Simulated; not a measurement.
# Al16H2O25 slab: single point, part 2 of 3

The task, for Al16H2O25 slab: 14 runs in a chain (single point).

DFT PBE, scalar-relativistic, plane waves, PAW.

**7. Single point**

Input file input.yaml:

```yaml
crystal:
  lattice:
    - [9.61745, 0.0, 0.0]
    - [0.0, 5.18143, 0.0]
    - [0.0, 0.0, 21.05]
  atoms:
    - { symbol: O, position: [0.826543, 0.166527, 0.018125] }
    - { symbol: O, position: [0.326543, 0.166527, 0.018125] }
    - { symbol: O, position: [0.923457, 0.666527, 0.018125] }
    - { symbol: O, position: [0.423457, 0.666527, 0.018125] }
    - { symbol: Al, position: [0.5, 0.316198, 0.035141] }
    - { symbol: Al, position: [0.0, 0.316198, 0.035141] }
    - { symbol: Al, position: [0.75, 0.816198, 0.035141] }
    - { symbol: Al, position: [0.25, 0.816198, 0.035141] }
    - { symbol: O, position: [0.596914, 0.034672, 0.069268] }
    - { symbol: O, position: [0.096914, 0.034672, 0.069268] }
    - { symbol: O, position: [0.653086, 0.534672, 0.069268] }
    - { symbol: O, position: [0.153086, 0.534672, 0.069268] }
    - { symbol: Al, position: [0.75, 0.253146, 0.103396] }
    - { symbol: Al, position: [0.25, 0.253146, 0.103396] }
    - { symbol: Al, position: [0.5, 0.753146, 0.103396] }
    - { symbol: Al, position: [0.0, 0.753146, 0.103396] }
    - { symbol: O, position: [0.923457, 0.402817, 0.120412] }
    - { symbol: O, position: [0.423457, 0.402817, 0.120412] }
    - { symbol: O, position: [0.826543, 0.902817, 0.120412] }
    - { symbol: O, position: [0.326543, 0.902817, 0.120412] }
    - { symbol: O, position: [0.6750178, 0.2409808, 0.1832954] }
    - { symbol: O, position: [0.1702424, 0.2433687, 0.1829331] }
    - { symbol: O, position: [0.5769888, 0.7421219, 0.1827905] }
    - { symbol: O, position: [0.081176, 0.7355586, 0.1829153] }
    - { symbol: Al, position: [0.5035866, 0.3813941, 0.2043052] }
    - { symbol: Al, position: [-0.0077517, 0.3838404, 0.201539] }
    - { symbol: Al, position: [0.7517077, 0.8953469, 0.2040044] }
    - { symbol: Al, position: [0.2552164, 0.881016, 0.2036223] }
    - { symbol: O, position: [0.9046355, 0.1038036, 0.2387354] }
    - { symbol: O, position: [0.4015695, 0.101216, 0.2410403] }
    - { symbol: O, position: [0.8515773, 0.6109805, 0.2390609] }
    - { symbol: O, position: [0.3456364, 0.6006934, 0.2418315] }
    - { symbol: Al, position: [0.7411527, 0.3199414, 0.2771507] }
    - { symbol: Al, position: [0.23659, 0.3118015, 0.2644557] }
    - { symbol: Al, position: [0.516405, 0.8133959, 0.2657225] }
    - { symbol: Al, position: [0.0124143, 0.8221086, 0.2627209] }
    - { symbol: O, position: [0.5786693, 0.4892975, 0.2853696] }
    - { symbol: O, position: [0.0783658, 0.4880155, 0.2894831] }
    - { symbol: O, position: [0.6697063, 0.9883113, 0.2856716] }
    - { symbol: O, position: [0.1678679, 0.9898922, 0.2852317] }
    - { symbol: O, position: [0.8555773, 0.3577338, 0.3507019] }
    - { symbol: H, position: [0.8424501, 0.2693404, 0.3908232] }
    - { symbol: H, position: [0.9722352, 0.3999001, 0.32877] }
scf:
  occupations: { method: fixed }
output:
  forces: true
hamiltonian:
  xc: pbe
kpoints:
  mp_grid: { grid: [2, 4, 1] }
```

Run with:

```bash
$ dft run input.yaml --threads 8 --pin off --max-ram 16384MiB --backend cpu --events-out ev --progress --plain --runs-dir out
```

Log, cut to the lines that bear on the results:

```text
[...]
SCF converged after 8 iterations
Free energy (F): -22866.996175 eV
[...]
E sigma→0 (E₀):  -22866.996175 eV
Fermi energy:    -0.679161 eV
[...]
--- Forces (eV/Å), atoms counted from 1 ---
  atom   1  O      0.12582741    -0.69721482     0.02178089
  atom   2  O      0.03840889    -0.75285054     0.04625010
  atom   3  O     -0.03963268    -0.75126251     0.04975922
  atom   4  O     -0.12064428    -0.70916505     0.03097652
  atom   5  Al    -2.58653253     0.96153974     1.30991335
  atom   6  Al    -2.64814779     0.96396371     1.17407014
  atom   7  Al     2.59966205     0.96510724     1.32486600
  atom   8  Al     2.64920865     0.93987790     1.19744139
[...]
```

Run time: 3.9 s. Hardware: 8 threads of Intel Xeon 6975P-C (Granite Rapids), shared host; peak memory 2.9 GiB.

**8. Single point**

Input file input.yaml:

```yaml
crystal:
  lattice:
    - [9.61745, 0.0, 0.0]
    - [0.0, 5.18143, 0.0]
    - [0.0, 0.0, 21.05]
  atoms:
    - { symbol: O, position: [0.826543, 0.166527, 0.018125] }
    - { symbol: O, position: [0.326543, 0.166527, 0.018125] }
    - { symbol: O, position: [0.923457, 0.666527, 0.018125] }
    - { symbol: O, position: [0.423457, 0.666527, 0.018125] }
    - { symbol: Al, position: [0.5, 0.316198, 0.035141] }
    - { symbol: Al, position: [0.0, 0.316198, 0.035141] }
    - { symbol: Al, position: [0.75, 0.816198, 0.035141] }
    - { symbol: Al, position: [0.25, 0.816198, 0.035141] }
    - { symbol: O, position: [0.596914, 0.034672, 0.069268] }
    - { symbol: O, position: [0.096914, 0.034672, 0.069268] }
    - { symbol: O, position: [0.653086, 0.534672, 0.069268] }
    - { symbol: O, position: [0.153086, 0.534672, 0.069268] }
    - { symbol: Al, position: [0.75, 0.253146, 0.103396] }
    - { symbol: Al, position: [0.25, 0.253146, 0.103396] }
    - { symbol: Al, position: [0.5, 0.753146, 0.103396] }
    - { symbol: Al, position: [0.0, 0.753146, 0.103396] }
    - { symbol: O, position: [0.923457, 0.402817, 0.120412] }
    - { symbol: O, position: [0.423457, 0.402817, 0.120412] }
    - { symbol: O, position: [0.826543, 0.902817, 0.120412] }
    - { symbol: O, position: [0.326543, 0.902817, 0.120412] }
    - { symbol: O, position: [0.6751204, 0.2405624, 0.1831742] }
    - { symbol: O, position: [0.1701052, 0.2437896, 0.1829798] }
    - { symbol: O, position: [0.5769924, 0.7417422, 0.182808] }
    - { symbol: O, position: [0.081202, 0.7354548, 0.1830444] }
    - { symbol: Al, position: [0.5042578, 0.3810338, 0.2042926] }
    - { symbol: Al, position: [-0.00808, 0.3843792, 0.201426] }
    - { symbol: Al, position: [0.7515996, 0.8959502, 0.2040482] }
    - { symbol: Al, position: [0.2553002, 0.880617, 0.2036214] }
    - { symbol: O, position: [0.904674, 0.1049038, 0.2388542] }
    - { symbol: O, position: [0.401658, 0.101045, 0.2409904] }
    - { symbol: O, position: [0.8520654, 0.611805, 0.2391392] }
    - { symbol: O, position: [0.3456642, 0.6005912, 0.24194] }
    - { symbol: Al, position: [0.7416916, 0.3194952, 0.2781086] }
    - { symbol: Al, position: [0.237256, 0.311174, 0.2643626] }
    - { symbol: Al, position: [0.516493, 0.8128742, 0.265755] }
    - { symbol: Al, position: [0.0120564, 0.8234218, 0.2627722] }
    - { symbol: O, position: [0.5788624, 0.488884, 0.2854188] }
    - { symbol: O, position: [0.0790654, 0.488536, 0.2898868] }
    - { symbol: O, position: [0.6696194, 0.9880094, 0.2856088] }
    - { symbol: O, position: [0.1679162, 0.9900346, 0.2852106] }
    - { symbol: O, position: [0.8557984, 0.3555704, 0.3509612] }
    - { symbol: H, position: [0.8383369, 0.2912584, 0.3934208] }
    - { symbol: H, position: [0.9777916, 0.4018598, 0.32789] }
scf:
  occupations: { method: fixed }
output:
  forces: true
hamiltonian:
  xc: pbe
kpoints:
  mp_grid: { grid: [2, 4, 1] }
```

Run with:

```bash
$ dft run input.yaml --threads 8 --pin off --max-ram 16384MiB --backend cpu --events-out ev --progress --plain --runs-dir out
```

Log, cut to the lines that bear on the results:

```text
Warning: RAYON_NUM_THREADS=8 ignored (pool sized by the plan → 8); use --threads N
[...]
Pseudopotentials: kind: paw
Pseudopotential: O, paw, valence charge 6, recommended cutoff 420 eV (normal), O.paw
Pseudopotential: Al, paw, valence charge 3, recommended cutoff 420 eV (normal), Al.paw
Pseudopotential: H, paw, valence charge 1, recommended cutoff 420 eV (normal), H.paw
Functional definition: PBE
[...]
Crystal: 43 atoms, lattice volume = 1048.967 Å³
[...]
Fermi energy:    -0.689905 eV
[...]
--- Forces (eV/Å), atoms counted from 1 ---
  atom   1  O      0.13090908    -0.69506475     0.02186576
  atom   2  O      0.03310067    -0.75491314     0.04782339
  atom   3  O     -0.03501659    -0.75295598     0.05162637
  atom   4  O     -0.12532250    -0.70733332     0.03075284
  atom   5  Al    -2.58277483     0.96158293     1.31484192
  atom   6  Al    -2.65282758     0.96434791     1.16658221
  atom   7  Al     2.59459709     0.96544537     1.32869352
  atom   8  Al     2.65448159     0.93939361     1.19030951
[...]
```

Wall time 3.9 s (8 threads of Intel Xeon 6975P-C (Granite Rapids), shared host); peak memory 2.9 GiB.

**9. Single point**

Input file input.yaml:

```yaml
crystal:
  lattice:
    - [9.61745, 0.0, 0.0]
    - [0.0, 5.18143, 0.0]
    - [0.0, 0.0, 21.05]
  atoms:
    - { symbol: O, position: [0.826543, 0.166527, 0.018125] }
    - { symbol: O, position: [0.326543, 0.166527, 0.018125] }
    - { symbol: O, position: [0.923457, 0.666527, 0.018125] }
    - { symbol: O, position: [0.423457, 0.666527, 0.018125] }
    - { symbol: Al, position: [0.5, 0.316198, 0.035141] }
    - { symbol: Al, position: [0.0, 0.316198, 0.035141] }
    - { symbol: Al, position: [0.75, 0.816198, 0.035141] }
    - { symbol: Al, position: [0.25, 0.816198, 0.035141] }
    - { symbol: O, position: [0.596914, 0.034672, 0.069268] }
    - { symbol: O, position: [0.096914, 0.034672, 0.069268] }
    - { symbol: O, position: [0.653086, 0.534672, 0.069268] }
    - { symbol: O, position: [0.153086, 0.534672, 0.069268] }
    - { symbol: Al, position: [0.75, 0.253146, 0.103396] }
    - { symbol: Al, position: [0.25, 0.253146, 0.103396] }
    - { symbol: Al, position: [0.5, 0.753146, 0.103396] }
    - { symbol: Al, position: [0.0, 0.753146, 0.103396] }
    - { symbol: O, position: [0.923457, 0.402817, 0.120412] }
    - { symbol: O, position: [0.423457, 0.402817, 0.120412] }
    - { symbol: O, position: [0.826543, 0.902817, 0.120412] }
    - { symbol: O, position: [0.326543, 0.902817, 0.120412] }
    - { symbol: O, position: [0.675223, 0.240144, 0.183053] }
    - { symbol: O, position: [0.169968, 0.2442105, 0.1830265] }
    - { symbol: O, position: [0.576996, 0.7413625, 0.1828255] }
    - { symbol: O, position: [0.081228, 0.735351, 0.1831735] }
    - { symbol: Al, position: [0.504929, 0.3806735, 0.20428] }
    - { symbol: Al, position: [-0.0084084, 0.384918, 0.201313] }
    - { symbol: Al, position: [0.7514915, 0.8965535, 0.204092] }
    - { symbol: Al, position: [0.255384, 0.880218, 0.2036205] }
    - { symbol: O, position: [0.9047125, 0.106004, 0.238973] }
    - { symbol: O, position: [0.4017465, 0.100874, 0.2409405] }
    - { symbol: O, position: [0.8525535, 0.6126295, 0.2392175] }
    - { symbol: O, position: [0.345692, 0.600489, 0.2420485] }
    - { symbol: Al, position: [0.7422305, 0.319049, 0.2790665] }
    - { symbol: Al, position: [0.237922, 0.3105465, 0.2642695] }
    - { symbol: Al, position: [0.516581, 0.8123525, 0.2657875] }
    - { symbol: Al, position: [0.0116985, 0.824735, 0.2628235] }
    - { symbol: O, position: [0.5790555, 0.4884705, 0.285468] }
    - { symbol: O, position: [0.079765, 0.4890565, 0.2902905] }
    - { symbol: O, position: [0.6695325, 0.9877075, 0.285546] }
    - { symbol: O, position: [0.1679645, 0.990177, 0.2851895] }
    - { symbol: O, position: [0.8560195, 0.353407, 0.3512205] }
    - { symbol: H, position: [0.8345947, 0.3145045, 0.3951241] }
    - { symbol: H, position: [0.983348, 0.4038195, 0.32701] }
scf:
  occupations: { method: fixed }
output:
  forces: true
hamiltonian:
  xc: pbe
kpoints:
  mp_grid: { grid: [2, 4, 1] }
```

Run with:

```bash
$ dft run input.yaml --threads 8 --pin off --max-ram 16384MiB --backend cpu --events-out ev --progress --plain --runs-dir out
```

Log, cut to the lines that bear on the results:

```text
[...]
SCF converged after 8 iterations
Free energy (F): -22866.946383 eV
[...]
E sigma→0 (E₀):  -22866.946383 eV
Fermi energy:    -0.705111 eV
[...]
--- Forces (eV/Å), atoms counted from 1 ---
  atom   1  O      0.13591536    -0.69288961     0.02281733
  atom   2  O      0.02783325    -0.75694960     0.05013556
  atom   3  O     -0.03052597    -0.75465464     0.05446030
  atom   4  O     -0.12984476    -0.70553875     0.03131496
  atom   5  Al    -2.57940876     0.96161460     1.31863481
  atom   6  Al    -2.65736817     0.96462377     1.15784487
  atom   7  Al     2.58966786     0.96586674     1.33125406
  atom   8  Al     2.65989183     0.93895845     1.18228660
[...]
```

Wall time 4.1 s (8 threads of Intel Xeon 6975P-C (Granite Rapids), shared host); peak memory 2.8 GiB.

**10. Single point**

Input file input.yaml:

```yaml
crystal:
  lattice:
    - [9.61745, 0.0, 0.0]
    - [0.0, 5.18143, 0.0]
    - [0.0, 0.0, 21.05]
  atoms:
    - { symbol: O, position: [0.826543, 0.166527, 0.018125] }
    - { symbol: O, position: [0.326543, 0.166527, 0.018125] }
    - { symbol: O, position: [0.923457, 0.666527, 0.018125] }
    - { symbol: O, position: [0.423457, 0.666527, 0.018125] }
    - { symbol: Al, position: [0.5, 0.316198, 0.035141] }
    - { symbol: Al, position: [0.0, 0.316198, 0.035141] }
    - { symbol: Al, position: [0.75, 0.816198, 0.035141] }
    - { symbol: Al, position: [0.25, 0.816198, 0.035141] }
    - { symbol: O, position: [0.596914, 0.034672, 0.069268] }
    - { symbol: O, position: [0.096914, 0.034672, 0.069268] }
    - { symbol: O, position: [0.653086, 0.534672, 0.069268] }
    - { symbol: O, position: [0.153086, 0.534672, 0.069268] }
    - { symbol: Al, position: [0.75, 0.253146, 0.103396] }
    - { symbol: Al, position: [0.25, 0.253146, 0.103396] }
    - { symbol: Al, position: [0.5, 0.753146, 0.103396] }
    - { symbol: Al, position: [0.0, 0.753146, 0.103396] }
    - { symbol: O, position: [0.923457, 0.402817, 0.120412] }
    - { symbol: O, position: [0.423457, 0.402817, 0.120412] }
    - { symbol: O, position: [0.826543, 0.902817, 0.120412] }
    - { symbol: O, position: [0.326543, 0.902817, 0.120412] }
    - { symbol: O, position: [0.6753256, 0.2397256, 0.1829318] }
    - { symbol: O, position: [0.1698308, 0.2446314, 0.1830732] }
    - { symbol: O, position: [0.5769996, 0.7409828, 0.182843] }
    - { symbol: O, position: [0.081254, 0.7352472, 0.1833026] }
    - { symbol: Al, position: [0.5056002, 0.3803132, 0.2042674] }
    - { symbol: Al, position: [-0.0087367, 0.3854568, 0.2012] }
    - { symbol: Al, position: [0.7513834, 0.8971568, 0.2041358] }
    - { symbol: Al, position: [0.2554678, 0.879819, 0.2036196] }
    - { symbol: O, position: [0.904751, 0.1071042, 0.2390918] }
    - { symbol: O, position: [0.401835, 0.100703, 0.2408906] }
    - { symbol: O, position: [0.8530416, 0.613454, 0.2392958] }
    - { symbol: O, position: [0.3457198, 0.6003868, 0.242157] }
    - { symbol: Al, position: [0.7427694, 0.3186028, 0.2800244] }
    - { symbol: Al, position: [0.238588, 0.309919, 0.2641764] }
    - { symbol: Al, position: [0.516669, 0.8118308, 0.26582] }
    - { symbol: Al, position: [0.0113406, 0.8260482, 0.2628748] }
    - { symbol: O, position: [0.5792486, 0.488057, 0.2855172] }
    - { symbol: O, position: [0.0804646, 0.489577, 0.2906942] }
    - { symbol: O, position: [0.6694456, 0.9874056, 0.2854832] }
    - { symbol: O, position: [0.1680128, 0.9903194, 0.2851684] }
    - { symbol: O, position: [0.8562406, 0.3512436, 0.3514798] }
    - { symbol: H, position: [0.8313066, 0.3385438, 0.3959034] }
    - { symbol: H, position: [0.9889044, 0.4057792, 0.32613] }
scf:
  occupations: { method: fixed }
output:
  forces: true
hamiltonian:
  xc: pbe
kpoints:
  mp_grid: { grid: [2, 4, 1] }
```

Run with:

```bash
$ dft run input.yaml --threads 8 --pin off --max-ram 16384MiB --backend cpu --events-out ev --progress --plain --runs-dir out
```

Log, cut to the lines that bear on the results:

```text
Warning: RAYON_NUM_THREADS=8 ignored (pool sized by the plan → 8); use --threads N
[...]
Pseudopotentials: kind: paw
Pseudopotential: O, paw, valence charge 6, recommended cutoff 420 eV (normal), O.paw
Pseudopotential: Al, paw, valence charge 3, recommended cutoff 420 eV (normal), Al.paw
Pseudopotential: H, paw, valence charge 1, recommended cutoff 420 eV (normal), H.paw
Functional definition: PBE
[...]
Crystal: 43 atoms, lattice volume = 1048.967 Å³
[...]
Fermi energy:    -0.723751 eV
[...]
--- Forces (eV/Å), atoms counted from 1 ---
  atom   1  O      0.14076639    -0.69070726     0.02458552
  atom   2  O      0.02271620    -0.75894269     0.05306356
  atom   3  O     -0.02625929    -0.75634923     0.05813027
  atom   4  O     -0.13411173    -0.70380047     0.03256272
  atom   5  Al    -2.57655928     0.96164330     1.32136772
  atom   6  Al    -2.66158568     0.96476746     1.14805331
  atom   7  Al     2.58496209     0.96636815     1.33262114
  atom   8  Al     2.66528626     0.93856988     1.17361747
[...]
```

It took 4 s on 8 threads of Intel Xeon 6975P-C (Granite Rapids), shared host; peak memory 2.9 GiB.

**11. Single point**

Input file input.yaml:

```yaml
crystal:
  lattice:
    - [9.61745, 0.0, 0.0]
    - [0.0, 5.18143, 0.0]
    - [0.0, 0.0, 21.05]
  atoms:
    - { symbol: O, position: [0.826543, 0.166527, 0.018125] }
    - { symbol: O, position: [0.326543, 0.166527, 0.018125] }
    - { symbol: O, position: [0.923457, 0.666527, 0.018125] }
    - { symbol: O, position: [0.423457, 0.666527, 0.018125] }
    - { symbol: Al, position: [0.5, 0.316198, 0.035141] }
    - { symbol: Al, position: [0.0, 0.316198, 0.035141] }
    - { symbol: Al, position: [0.75, 0.816198, 0.035141] }
    - { symbol: Al, position: [0.25, 0.816198, 0.035141] }
    - { symbol: O, position: [0.596914, 0.034672, 0.069268] }
    - { symbol: O, position: [0.096914, 0.034672, 0.069268] }
    - { symbol: O, position: [0.653086, 0.534672, 0.069268] }
    - { symbol: O, position: [0.153086, 0.534672, 0.069268] }
    - { symbol: Al, position: [0.75, 0.253146, 0.103396] }
    - { symbol: Al, position: [0.25, 0.253146, 0.103396] }
    - { symbol: Al, position: [0.5, 0.753146, 0.103396] }
    - { symbol: Al, position: [0.0, 0.753146, 0.103396] }
    - { symbol: O, position: [0.923457, 0.402817, 0.120412] }
    - { symbol: O, position: [0.423457, 0.402817, 0.120412] }
    - { symbol: O, position: [0.826543, 0.902817, 0.120412] }
    - { symbol: O, position: [0.326543, 0.902817, 0.120412] }
    - { symbol: O, position: [0.6754282, 0.2393072, 0.1828106] }
    - { symbol: O, position: [0.1696936, 0.2450523, 0.1831199] }
    - { symbol: O, position: [0.5770032, 0.7406031, 0.1828605] }
    - { symbol: O, position: [0.08128, 0.7351434, 0.1834317] }
    - { symbol: Al, position: [0.5062714, 0.3799529, 0.2042548] }
    - { symbol: Al, position: [-0.009065, 0.3859956, 0.201087] }
    - { symbol: Al, position: [0.7512753, 0.8977601, 0.2041796] }
    - { symbol: Al, position: [0.2555516, 0.87942, 0.2036187] }
    - { symbol: O, position: [0.9047895, 0.1082044, 0.2392106] }
    - { symbol: O, position: [0.4019235, 0.100532, 0.2408407] }
    - { symbol: O, position: [0.8535297, 0.6142785, 0.2393741] }
    - { symbol: O, position: [0.3457476, 0.6002846, 0.2422655] }
    - { symbol: Al, position: [0.7433083, 0.3181566, 0.2809823] }
    - { symbol: Al, position: [0.239254, 0.3092915, 0.2640833] }
    - { symbol: Al, position: [0.516757, 0.8113091, 0.2658525] }
    - { symbol: Al, position: [0.0109827, 0.8273614, 0.2629261] }
    - { symbol: O, position: [0.5794417, 0.4876435, 0.2855664] }
    - { symbol: O, position: [0.0811642, 0.4900975, 0.2910979] }
    - { symbol: O, position: [0.6693587, 0.9871037, 0.2854204] }
    - { symbol: O, position: [0.1680611, 0.9904618, 0.2851473] }
    - { symbol: O, position: [0.8564617, 0.3490802, 0.3517391] }
    - { symbol: H, position: [0.8285457, 0.3628247, 0.3957488] }
    - { symbol: H, position: [0.9944608, 0.4077389, 0.32525] }
scf:
  occupations: { method: fixed }
output:
  forces: true
hamiltonian:
  xc: pbe
kpoints:
  mp_grid: { grid: [2, 4, 1] }
```

Run with:

```bash
$ dft run input.yaml --threads 8 --pin off --max-ram 16384MiB --backend cpu --events-out ev --progress --plain --runs-dir out
```

Log, cut to the lines that bear on the results:

```text
[...]
SCF converged after 8 iterations
Free energy (F): -22867.042139 eV
[...]
E sigma→0 (E₀):  -22867.042139 eV
Fermi energy:    -0.744889 eV
[...]
--- Forces (eV/Å), atoms counted from 1 ---
  atom   1  O      0.14539656    -0.68853049     0.02710213
  atom   2  O      0.01781453    -0.76087690     0.05647521
  atom   3  O     -0.02227921    -0.75803481     0.06250386
  atom   4  O     -0.13805315    -0.70213296     0.03440542
  atom   5  Al    -2.57429496     0.96167842     1.32313020
  atom   6  Al    -2.66533280     0.96476732     1.13739446
  atom   7  Al     2.58054914     0.96694012     1.33289202
  atom   8  Al     2.67054694     0.93822100     1.16450691
[...]
```

It took 4 s on 8 threads of Intel Xeon 6975P-C (Granite Rapids), shared host; peak memory 2.9 GiB.

[end of part 2 of 3]
